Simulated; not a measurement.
# BrHSSn: harmonic frequencies at the relaxed geometry from a Python script

At which frequencies does BrHSSn vibrate? Wanted for BrHSSn: harmonic frequencies at the relaxed geometry. SMILES: [SH][Sn][Br].

Program: an electronic-structure code, driven from Python. Level of theory: PBE0/def2-SVP. These are calculated values, not measurements.

**1. The system**

Bond lengths: S1–Sn2 2.401 Å, Sn2–Br3 2.492 Å, S1–H4 1.418 Å. Angles: S1–Sn2–Br3 108.1°, Sn2–S1–H4 95.3°.

The script holds or builds the structure itself.

**2. Script**

freq_brhssn.py reads:

```python
import itertools

import dft as az
from ase import Atoms
from ase.data import atomic_numbers, covalent_radii
from ase.thermochemistry import IdealGasThermo
import numpy as np


def main() -> None:
    geometry_ang = [
        ("S", [-0.0404, 1.2727, -0.9474]),
        ("Sn", [-1.1667, -0.6321, -0.0165]),
        ("Br", [0.5606, -2.2709, 0.7196]),
        ("H", [0.7021, 1.5699, 0.2239]),
    ]
    mol = az.Crystal.molecule()
    for symbol, xyz in geometry_ang:
        mol = mol.atom(symbol, xyz)

    model = mol.calculation()
    model = model.basis(gaussian="def2-SVP").functional("pbe0")
    symbols = [site.symbol for site in mol.cartesian_sites]
    start = np.array([site.position_ang for site in mol.cartesian_sites], dtype=float)
    def progress(event):
        if event["event"] == "relax_step":
            row = event["data"]
            print(f"step {row['step']:3d}  E = {row['lagrangian_ev']:.6f} eV  largest force component {row['allowed_force_max_ev_ang']:.4f} eV/A")


    report = model.relax(force_tolerance=0.003).session().plan().execute(on_event=progress).report
    end = np.array(report["positions_ang"])

    radius = [covalent_radii[atomic_numbers[s]] for s in symbols]
    span = lambda where, i, j: np.linalg.norm(where[i] - where[j])
    bonded = [(i, j) for i, j in itertools.combinations(range(len(symbols)), 2) if min(span(start, i, j), span(end, i, j)) < 1.2 * (radius[i] + radius[j])]
    print("pair        before    after (A)")
    for i, j in bonded:
        print(f"{symbols[i]}{i}-{symbols[j]}{j}".ljust(10), f"{span(start, i, j):8.4f} {span(end, i, j):8.4f}")
    for first, second in list(itertools.combinations(bonded, 2)):
        shared = set(first) & set(second)
        if shared and symbols[(j := shared.pop())] != "H":
            i, k = sorted((set(first) | set(second)) - {j})
            u, v = end[i] - end[j], end[k] - end[j]
            angle = np.degrees(np.arccos(np.clip(u @ v / np.linalg.norm(u) / np.linalg.norm(v), -1, 1)))
            print(f"final angle {symbols[i]}{i}-{symbols[j]}{j}-{symbols[k]}{k}: {angle:.2f} deg")

    minimum = az.Crystal.molecule()
    for symbol, place in zip(symbols, end):
        minimum = minimum.atom(symbol, place.tolist())
    vibrating = (
        minimum.calculation()
        .basis(gaussian="def2-SVP")
        .functional("pbe0")
        .phonons(temperatures=(200, 600, 100))
    )
    vib = vibrating.run(threads=1).report["vibrations"]
    sums = vib["harmonic_sums"]
    modes = [m["omega_inv_cm"] for m in sums["modes_at_gamma"] if m["rigid_motion"] == "no"]
    for number, w in enumerate(modes, start=1):
        print(f"mode {number:2d} {w:9.1f} 1/cm {w / 8065.544 * 1000:8.2f} meV")
    print("imaginary modes:", sum(w < 0 for w in modes), " zero-point energy:", round(sums["zero_point_energy_ev"], 4), "eV")
    gas = IdealGasThermo(vib_energies=[w / 8065.544 for w in modes if w > 0], geometry="linear" if len(modes) == 3 * len(symbols) - 5 else "nonlinear",
                         atoms=Atoms(symbols, positions=end), symmetrynumber=1, spin=0.0)
    print(f"H(298 K) - E = {gas.get_enthalpy(298.15, verbose=False):.4f} eV")
    print(f"S(298 K, 1 bar) = {96485.33 * gas.get_entropy(298.15, 1e5, verbose=False):.1f} J/(mol K) with symmetry number 1")


if __name__ == "__main__":
    main()
```

**3. The calls as engine input**

The engine receives this input (first run):

```yaml
crystal:
  periodic: [false, false, false]
  atoms:
    - { symbol: S, position_ang: [-0.0404, 1.2727, -0.9474] }
    - { symbol: Sn, position_ang: [-1.1667, -0.6321, -0.0165] }
    - { symbol: Br, position_ang: [0.5606, -2.2709, 0.7196] }
    - { symbol: H, position_ang: [0.7021, 1.5699, 0.2239] }
basis:
  gaussian:
    orbitals: def2-SVP
hamiltonian:
  xc: pbe0
relax:
  f_tol: 0.003
```

**4. Launch**

On the command line:

```sh
$ python freq_brhssn.py
```

What it wrote:

```text
step   1  E = -86707.965580 eV  largest force component 1.3403 eV/A
step   2  E = -86708.120586 eV  largest force component 0.8481 eV/A
step   3  E = -86708.225678 eV  largest force component 0.8846 eV/A
step   4  E = -86708.326782 eV  largest force component 0.3319 eV/A
step   5  E = -86708.332308 eV  largest force component 1.0557 eV/A
step   6  E = -86708.369245 eV  largest force component 0.0632 eV/A
step   7  E = -86708.372597 eV  largest force component 0.0537 eV/A
step   8  E = -86708.371802 eV  largest force component 0.0698 eV/A
step   9  E = -86708.373079 eV  largest force component 0.0161 eV/A
step  10  E = -86708.373119 eV  largest force component 0.0020 eV/A
pair        before    after (A)
S0-Sn1       2.4007   2.4510
S0-H3        1.4183   1.3522
Sn1-Br2      2.4922   2.5548
final angle Sn1-S0-H3: 94.17 deg
final angle S0-Sn1-Br2: 96.81 deg
mode  1     105.8 1/cm    13.12 meV
mode  2     237.4 1/cm    29.43 meV
mode  3     324.8 1/cm    40.27 meV
mode  4     341.6 1/cm    42.35 meV
mode  5     584.9 1/cm    72.51 meV
mode  6    2711.9 1/cm   336.24 meV
imaginary modes: 0  zero-point energy: 0.267 eV
H(298 K) - E = 0.4284 eV
S(298 K, 1 bar) = 330.6 J/(mol K) with symmetry number 1
```

Run time: 1.8 min. Hardware: 1 thread of Arm Neoverse V1, shared host; peak memory 0.31 GiB.

**5. Inputs of later runs**

The engine's inputs for the other runs:

Run 2, against run 1:

```diff
@@ -4,4 +4,4 @@
-    - { symbol: S, position_ang: [-0.0404, 1.2727, -0.9474] }
-    - { symbol: Sn, position_ang: [-1.1667, -0.6321, -0.0165] }
-    - { symbol: Br, position_ang: [0.5606, -2.2709, 0.7196] }
-    - { symbol: H, position_ang: [0.7021, 1.5699, 0.2239] }
+    - { symbol: S, position_ang: [-0.21606616024336311, 1.456192140056135, -0.6016300708078604] }
+    - { symbol: Sn, position_ang: [-1.308123912628405, -0.7163763227784274, -0.29342056981542847] }
+    - { symbol: Br, position_ang: [0.6432220526671996, -1.8721946534122316, 0.8828140101689086] }
+    - { symbol: H, position_ang: [0.9365680202045683, 1.0719788361345235, -0.008163369545619631] }
@@ -13,2 +13,5 @@
-relax:
-  f_tol: 0.003
+phonons:
+  temperatures:
+    t_min: 200.0
+    t_max: 600.0
+    t_step: 100.0
```

**6. The engine's runs**

From the records of these 2 runs:

| run | kind of run | energy from run 2 (eV) | SCF cycles in all | CPU time (s) |
| --- | --- | --- | --- | --- |
| 1 | relaxation | 0.0000 | 93 | 43 |
| 2 | phonons | 0.0000 | 159 | 65 |

**7. Path of the relaxation of run 1**

Relaxation path:

| step | energy from step 1 (eV) | largest force component (eV/Å) |
| --- | --- | --- |
| 1 | 0.0000 | 1.3403 |
| 2 | -0.1550 | 0.8481 |
| 3 | -0.2601 | 0.8846 |
| 4 | -0.3612 | 0.3319 |
| 5 | -0.3667 | 1.0557 |
| 6 | -0.4037 | 0.0632 |
| 7 | -0.4070 | 0.0537 |
| 8 | -0.4062 | 0.0698 |
| 9 | -0.4075 | 0.0161 |
| 10 | -0.4075 | 0.0020 |

Step 1 is the start. Step 8 was tried and not accepted.

Before: Bond lengths: S1–Sn2 2.401 Å, Sn2–Br3 2.492 Å, S1–H4 1.418 Å. Angles: S1–Sn2–Br3 108.1°, Sn2–S1–H4 95.3°.

After: Bond lengths: S1–Sn2 2.451 Å, Sn2–Br3 2.555 Å, S1–H4 1.352 Å. Angles: S1–Sn2–Br3 96.8°, Sn2–S1–H4 94.2°.

**8. Harmonic frequencies**

Frequencies (cm⁻¹; negative: imaginary): 106, 237, 325, 342, 585, 2712.

**9. Outcome**

```
                             quantity        value
                        runs compared            2
     moves of the relaxation of run 1            8
               energy gained in run 1     0.408 eV
last largest force component of run 1  0.0020 eV/Å
                    highest frequency    2712 cm⁻¹
                      imaginary modes            0
                    zero-point energy     0.267 eV
```

What this shows: Run 1: The relaxation took 8 moves; the largest shift is 0.597 Å, of atom 4 (H). All frequencies are real, so the geometry is a minimum. The values are harmonic; measured fundamentals also hold anharmonic shifts, mostly downward for stretches. Reading the output:
- The frequencies are harmonic and unscaled, in a modest basis.
- def2 sets replace the cores of elements past krypton by effective core potentials.
- The entropy takes a symmetry number of 1; a symmetric molecule's is lower by R ln(sigma).
